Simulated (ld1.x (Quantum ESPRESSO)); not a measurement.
# A TM potential for At, from input to tests, part 2 of 2

Aim: build the potential from the settings below, then test how well it stands in for the atom: other configurations, scattering, ghost states and the plane-wave cutoff that it needs.

ld1.x (Quantum ESPRESSO) 7.5; PBE, scalar-relativistic. The steps go on from the part before.

**3. Configuration tests**

Contents of At.test.in:

```
 &input
   title='At', zed=85., rel=1, dft='PBE', iswitch=2,
   config='[Xe] 4f14 5d10 6s2 6p5'
 /
 &test
   file_pseudo='At.UPF', nconf=8,
   configts(1)='5d10 6s2 6p5',
   configts(2)='5d10 6s2 6p4',
   configts(3)='5d10 6s2 6p3',
   configts(4)='5d10 6s2 6p2',
   configts(5)='5d10 6s1 6p5',
   configts(6)='5d10 6s2 6p4.5',
   configts(7)='5d10 6s1 6p6',
   configts(8)='5d9 6s2 6p6'
 /
```

Command:

```console
ld1.x < At.test.in > At.test.out
```

At.test.out, the pseudopotential blocks, each with the warnings that came before it:

```text
     ---------------------- Testing the pseudopotential ----------------------

     At
     scalar relativistic calculation

     atomic number is 85.00   valence charge is 17.00
     dft =PBE   lsd =0 sic =0 latt =0  beta=0.20 tr2=1.0E-14
     mesh =1285 r(mesh) = 100.21809 xmin = -7.00 dx = 0.01250

     n l     nl             e AE (Ry)        e PS (Ry)    De AE-PS (Ry)
     3 2     5D   1(10.00)       -2.91229       -2.91230        0.00002
     1 0     6S   1( 2.00)       -1.42396       -1.42397        0.00001
     2 1     6P   1( 5.00)       -0.49001       -0.49000       -0.00001

     eps = 8.9E-15  iter = 31

     Etot =  -45735.860677 Ry,  -22867.930338 Ha, -622268.085087 eV
     Etotps =  -190.575181 Ry,     -95.287590 Ha,   -2592.907426 eV

     Ekin =      96.920268 Ry,      48.460134 Ha,    1318.667426 eV
     Encl =    -327.960123 Ry,    -163.980061 Ha,   -4462.124786 eV
     Ehrt =     161.951898 Ry,      80.975949 Ha,    2203.467830 eV
     Ecxc =     -19.241556 Ry,      -9.620778 Ha,    -261.794709 eV
     Epseu=    -102.245668 Ry,     -51.122834 Ha,   -1391.123187 eV

     ---------------------- End of pseudopotential test ----------------------

     ---------------------- Testing the pseudopotential ----------------------

     At
     scalar relativistic calculation

     atomic number is 85.00   valence charge is 17.00
     dft =PBE   lsd =0 sic =0 latt =0  beta=0.20 tr2=1.0E-14
     mesh =1285 r(mesh) = 100.21809 xmin = -7.00 dx = 0.01250

     n l     nl             e AE (Ry)        e PS (Ry)    De AE-PS (Ry)
     3 2     5D   1(10.00)       -3.57084       -3.56877       -0.00207
     1 0     6S   1( 2.00)       -2.04817       -2.04758       -0.00060
     2 1     6P   1( 4.00)       -1.06332       -1.06302       -0.00030

     eps = 2.5E-15  iter = 28

     Etot =  -45735.090097 Ry,  -22867.545049 Ha, -622257.600817 eV
     Etotps =  -189.804376 Ry,     -94.902188 Ha,   -2582.420088 eV
     dEtot_ae =       0.770580 Ry
     dEtot_ps =       0.770805 Ry,   Delta E=      -0.000225 Ry

     Ekin =      96.735947 Ry,      48.367973 Ha,    1316.159605 eV
     Encl =    -316.772714 Ry,    -158.386357 Ha,   -4309.912338 eV
     Ehrt =     151.396134 Ry,      75.698067 Ha,    2059.849344 eV
     Ecxc =     -18.695885 Ry,      -9.347942 Ha,    -254.370468 eV
     Epseu=    -102.467858 Ry,     -51.233929 Ha,   -1394.146230 eV

     ---------------------- End of pseudopotential test ----------------------

     ---------------------- Testing the pseudopotential ----------------------

     At
     scalar relativistic calculation

     atomic number is 85.00   valence charge is 17.00
     dft =PBE   lsd =0 sic =0 latt =0  beta=0.20 tr2=1.0E-14
     mesh =1285 r(mesh) = 100.21809 xmin = -7.00 dx = 0.01250

     n l     nl             e AE (Ry)        e PS (Ry)    De AE-PS (Ry)
     3 2     5D   1(10.00)       -4.31089       -4.30705       -0.00384
     1 0     6S   1( 2.00)       -2.73701       -2.73580       -0.00122
     2 1     6P   1( 3.00)       -1.69580       -1.69547       -0.00033

     eps = 6.4E-15  iter = 30

     Etot =  -45733.715499 Ry,  -22866.857750 Ha, -622238.898457 eV
     Etotps =  -188.429449 Ry,     -94.214724 Ha,   -2563.713255 eV
     dEtot_ae =       2.145178 Ry
     dEtot_ps =       2.145732 Ry,   Delta E=      -0.000554 Ry

     Ekin =      96.478811 Ry,      48.239405 Ha,    1312.661095 eV
     Encl =    -304.231893 Ry,    -152.115947 Ha,   -4139.285775 eV
     Ehrt =     140.232344 Ry,      70.116172 Ha,    1907.958236 eV
     Ecxc =     -18.076525 Ry,      -9.038263 Ha,    -245.943654 eV
     Epseu=    -102.832185 Ry,     -51.416093 Ha,   -1399.103157 eV

     ---------------------- End of pseudopotential test ----------------------

     ---------------------- Testing the pseudopotential ----------------------

     At
     scalar relativistic calculation

     atomic number is 85.00   valence charge is 17.00
     dft =PBE   lsd =0 sic =0 latt =0  beta=0.20 tr2=1.0E-14
     mesh =1285 r(mesh) = 100.21809 xmin = -7.00 dx = 0.01250

     n l     nl             e AE (Ry)        e PS (Ry)    De AE-PS (Ry)
     3 2     5D   1(10.00)       -5.11648       -5.11241       -0.00407
     1 0     6S   1( 2.00)       -3.47531       -3.47376       -0.00155
     2 1     6P   1( 2.00)       -2.37418       -2.37476        0.00059

     eps = 9.4E-15  iter = 33

     Etot =  -45731.684975 Ry,  -22865.842487 Ha, -622211.271761 eV
     Etotps =  -186.397867 Ry,     -93.198934 Ha,   -2536.072183 eV
     dEtot_ae =       4.175702 Ry
     dEtot_ps =       4.177313 Ry,   Delta E=      -0.001611 Ry

     Ekin =      96.168456 Ry,      48.084228 Ha,    1308.438506 eV
     Encl =    -290.612143 Ry,    -145.306072 Ha,   -3953.979638 eV
     Ehrt =     128.796195 Ry,      64.398097 Ha,    1752.361500 eV
     Ecxc =     -17.407175 Ry,      -8.703588 Ha,    -236.836686 eV
     Epseu=    -103.343200 Ry,     -51.671600 Ha,   -1406.055865 eV

     ---------------------- End of pseudopotential test ----------------------

     ---------------------- Testing the pseudopotential ----------------------

     At
     scalar relativistic calculation

     atomic number is 85.00   valence charge is 17.00
     dft =PBE   lsd =0 sic =0 latt =0  beta=0.20 tr2=1.0E-14
     mesh =1285 r(mesh) = 100.21809 xmin = -7.00 dx = 0.01250

     n l     nl             e AE (Ry)        e PS (Ry)    De AE-PS (Ry)
     3 2     5D   1(10.00)       -3.68825       -3.68527       -0.00298
     1 0     6S   1( 1.00)       -2.12156       -2.11957       -0.00200
     2 1     6P   1( 5.00)       -1.11603       -1.11498       -0.00104

     eps = 3.0E-15  iter = 37

     Etot =  -45734.094983 Ry,  -22867.047492 Ha, -622244.061601 eV
     Etotps =  -188.809625 Ry,     -94.404813 Ha,   -2568.885822 eV
     dEtot_ae =       1.765694 Ry
     dEtot_ps =       1.765555 Ry,   Delta E=       0.000138 Ry

     Ekin =      97.368403 Ry,      48.684202 Ha,    1324.764617 eV
     Encl =    -315.271991 Ry,    -157.635995 Ha,   -4289.493957 eV
     Ehrt =     149.837688 Ry,      74.918844 Ha,    2038.645604 eV
     Ecxc =     -18.534885 Ry,      -9.267443 Ha,    -252.179959 eV
     Epseu=    -102.208841 Ry,     -51.104421 Ha,   -1390.622126 eV

     ---------------------- End of pseudopotential test ----------------------

     ---------------------- Testing the pseudopotential ----------------------

     At
     scalar relativistic calculation

     atomic number is 85.00   valence charge is 17.00
     dft =PBE   lsd =0 sic =0 latt =0  beta=0.20 tr2=1.0E-14
     mesh =1285 r(mesh) = 100.21809 xmin = -7.00 dx = 0.01250

     n l     nl             e AE (Ry)        e PS (Ry)    De AE-PS (Ry)
     3 2     5D   1(10.00)       -3.22997       -3.22897       -0.00100
     1 0     6S   1( 2.00)       -1.72665       -1.72638       -0.00028
     2 1     6P   1( 4.50)       -0.76812       -0.76796       -0.00016

     eps = 8.0E-15  iter = 25

     Etot =  -45735.547077 Ry,  -22867.773539 Ha, -622263.818344 eV
     Etotps =  -190.261465 Ry,     -95.130733 Ha,   -2588.639108 eV
     dEtot_ae =       0.313600 Ry
     dEtot_ps =       0.313716 Ry,   Delta E=      -0.000116 Ry

     Ekin =      96.838574 Ry,      48.419287 Ha,    1317.555917 eV
     Encl =    -322.559870 Ry,    -161.279935 Ha,   -4388.650603 eV
     Ehrt =     156.779018 Ry,      78.389509 Ha,    2133.087205 eV
     Ecxc =     -18.979878 Ry,      -9.489939 Ha,    -258.234390 eV
     Epseu=    -102.339309 Ry,     -51.169655 Ha,   -1392.397237 eV

     ---------------------- End of pseudopotential test ----------------------

     ---------------------- Testing the pseudopotential ----------------------

     At
     scalar relativistic calculation

     atomic number is 85.00   valence charge is 17.00
     dft =PBE   lsd =0 sic =0 latt =0  beta=0.20 tr2=1.0E-14
     mesh =1285 r(mesh) = 100.21809 xmin = -7.00 dx = 0.01250

     n l     nl             e AE (Ry)        e PS (Ry)    De AE-PS (Ry)
     3 2     5D   1(10.00)       -3.02569       -3.02658        0.00089
     1 0     6S   1( 1.00)       -1.49306       -1.49248       -0.00058
     2 1     6P   1( 6.00)       -0.53576       -0.53531       -0.00045

     eps = 7.5E-15  iter = 42

     Etot =  -45734.915100 Ry,  -22867.457550 Ha, -622255.219860 eV
     Etotps =  -189.629394 Ry,     -94.814697 Ha,   -2580.039338 eV
     dEtot_ae =       0.945577 Ry
     dEtot_ps =       0.945787 Ry,   Delta E=      -0.000210 Ry

     Ekin =      97.571449 Ry,      48.785724 Ha,    1327.527186 eV
     Encl =    -326.483604 Ry,    -163.241802 Ha,   -4442.035731 eV
     Ehrt =     160.408673 Ry,      80.204336 Ha,    2182.471173 eV
     Ecxc =     -19.091777 Ry,      -9.545888 Ha,    -259.756854 eV
     Epseu=    -102.034134 Ry,     -51.017067 Ha,   -1388.245113 eV

     ---------------------- End of pseudopotential test ----------------------

     Warning: convergence not achieved
     Warning: n=1, l=0 expected 0 nodes, found 1
     Warning: n=2, l=1 expected 0 nodes, found 1
     Warning: n=3, l=2 expected 0 nodes, found 1
     ---------------------- Testing the pseudopotential ----------------------

     At
     scalar relativistic calculation

     atomic number is 85.00   valence charge is 17.00
     dft =PBE   lsd =0 sic =0 latt =0  beta=0.20 tr2=1.0E-14
     mesh =1285 r(mesh) = 100.21809 xmin = -7.00 dx = 0.01250

     n l     nl             e AE (Ry)        e PS (Ry)    De AE-PS (Ry)
     3 2     5D   1( 9.00)       -3.24909       -0.14640       -3.10269  !
     1 0     6S   1( 2.00)       -1.56272       -1.91993        0.35721  !
     2 1     6P   1( 6.00)       -0.56167       -0.00000       -0.56167  !

     eps = 2.0E-01  iter =201

     Etot =  -45733.306844 Ry,  -22866.653422 Ha, -622233.338415 eV
     Etotps =   -21.016579 Ry,     -10.508289 Ha,    -285.945120 eV
     dEtot_ae =       2.553833 Ry
     dEtot_ps =     169.558602 Ry,   Delta E=    -167.004769 Ry

     Ekin =      77.590573 Ry,      38.795286 Ha,    1055.673520 eV
     Encl =    -110.631073 Ry,     -55.315536 Ha,   -1505.212427 eV
     Ehrt =      17.353330 Ry,       8.676665 Ha,     236.104082 eV
     Ecxc =      -5.329408 Ry,      -2.664704 Ha,     -72.510294 eV

     ---------------------- End of pseudopotential test ----------------------
```

1 test gave no usable energy difference (5d9 6s2 6p6).

Excitation and ionisation energies from 5d10 6s2 6p5, with the error of the potential.

```csv
valence configuration,charge,ΔE all-electron (eV),error AE − PS (meV)
5d10 6s2 6p4,+1,10.484,-3.1
5d10 6s2 6p3,+2,29.187,-7.5
5d10 6s2 6p2,+3,56.813,-22
5d10 6s1 6p5,+1,24.023,+1.9
5d10 6s2 6p4.5,+0.5,4.267,-1.6
5d10 6s1 6p6,0,12.865,-2.9
```

**4. Scattering by logarithmic derivatives**

Taken from the files of the generation run. The phase is arctan(r·u′/u) with u = r·R, unwrapped, with energies in Ry. A pole is an energy at which the radial function vanishes at the test radius. The pseudo phase is shifted by a multiple of π to meet the all-electron one at the reference energy. Levels narrower than the energy grid can be missing from the poles. The last column is the largest difference on the grid between −1 and +1 Ry.

| channel | radius (bohr) | reference (Ry) | poles AE | poles PS | window around the reference with phases within 0.05 rad (Ry) | largest difference near zero (rad) |
| --- | --- | --- | --- | --- | --- | --- |
| s | 1.99 | -1.42 | 2.11 | -2.58, 2.57 | above -2.0 | 0.020 |
| p | 1.99 | -0.49 | none | 3.42 | below 1.3 | 0.045 |
| d | 1.99 | -2.91 | -2.47 | -2.46 | below 0.0 | 0.102 |

Phases (rad) along the scan:

```csv
E (Ry),d AE,d PS,p AE,p PS
-5.00,1.282,1.292,1.315,1.300
-4.48,1.234,1.248,1.294,1.280
-3.96,1.132,1.151,1.268,1.255
-3.44,0.697,0.737,1.236,1.223
-2.92,-1.244,-1.244,1.194,1.182
-2.40,-1.594,-1.587,1.136,1.125
-1.88,-1.694,-1.680,1.051,1.042
-1.36,-1.750,-1.729,0.917,0.910
-0.84,-1.795,-1.766,0.683,0.681
-0.32,-1.839,-1.798,0.255,0.254
0.20,-1.887,-1.829,-0.359,-0.378
0.72,-1.948,-1.864,-0.842,-0.881
1.24,-2.030,-1.904,-1.111,-1.160
1.76,-2.153,-1.953,-1.262,-1.318
2.28,-2.356,-2.016,-1.357,-1.421
2.80,-2.720,-2.102,-1.421,-1.496
3.32,-3.289,-2.225,-1.468,-1.559
3.84,-3.823,-2.414,-1.505,-1.620
4.36,-4.142,-2.709,-1.535,-1.688
4.88,-4.321,-3.131,-1.560,-1.784
```

**5. Cutoff and ghost test in a Bessel basis**

This step uses the generator's waves and projectors in a separate script. Basis: spherical Bessel functions vanishing at 20 bohr, q² up to the cutoff; potential fixed at the reference.

All-electron valence levels (Ry): 6s -1.4240, 5d -2.9123, 6p -0.4900. The lowest levels of each channel (Ry) by cutoff; the last column sums, over occupied levels, occupation times the distance from the level at 400 Ry. A positive value at high cutoff is not a bound level.

```csv
cutoff (Ry),s #1,s #2,d #1,p #1,f #1,Σ f·Δε (mRy)
8,-1.4101,-0.2766,-0.1155,-0.4606,0.1138,28143.0
12,-1.4181,-1.3633,-0.3899,-0.4692,0.1138,25339.4
18,-2.4003,-1.4080,-1.1979,-0.4708,0.1138,17272.2
30,-2.5888,-1.4199,-2.4370,-0.4865,0.1138,4778.7
40,-2.6013,-1.4233,-2.8258,-0.4888,0.1138,872.4
50,-2.6084,-1.4235,-2.8995,-0.4891,0.1138,133.1
60,-2.6087,-1.4238,-2.9106,-0.4897,0.1138,19.3
70,-2.6102,-1.4239,-2.9120,-0.4898,0.1138,4.0
90,-2.6109,-1.4240,-2.9121,-0.4899,0.1138,2.6
110,-2.6118,-1.4240,-2.9122,-0.4899,0.1138,1.0
140,-2.6122,-1.4240,-2.9123,-0.4900,0.1138,0.2
400,-2.6124,-1.4240,-2.9123,-0.4900,0.1138,0.0
```

The sum stays within 10 mRy from 70 Ry and within 1 mRy from 110 Ry. The sum leaves out empty levels, which can need more. Ghost test: ghost state, bound below the all-electron valence or empty levels of the same l: s at -35.5 eV.

**6. Summary of results**

This closing draws on all 2 parts.

```
                                                quantity                                        value
               cutoffs for 10 and 1 mRy, occupied levels                             70 Ry and 110 Ry
                                            bound ghosts                               s at -35.54 eV
                            largest test error (AE − PS)  -22 meV, for 5d10 6s2 6p2 (1 test unsolved)
largest phase difference near zero energy, channels read                                    0.102 rad
```

In words: A bound ghost (s) makes it unfit for use: electrons can fall into a state that the atom doesn't have. The worst unpolarised test, 5d10 6s2 6p2, is off by 22 meV on 56.8 eV; by total energies transferability rates as good where solved. Atomic tests can pass in spite of a ghost, since they solve only for the levels asked. Of the tests 1 gave no usable energy difference, which is a warning in itself. By its cutoff, 70 Ry for the looser tolerance, it is of middling hardness. The slowest occupied level is 5d: taken alone it needs 70 Ry to come within 1 mRy, against 50 Ry for 6p. Of the channels read, d scatters worst near zero energy, by up to 0.10 rad.

The run behind this took 4.9 s on one thread of Intel Xeon 6975P-C. The machine was shared, so the time is rough.
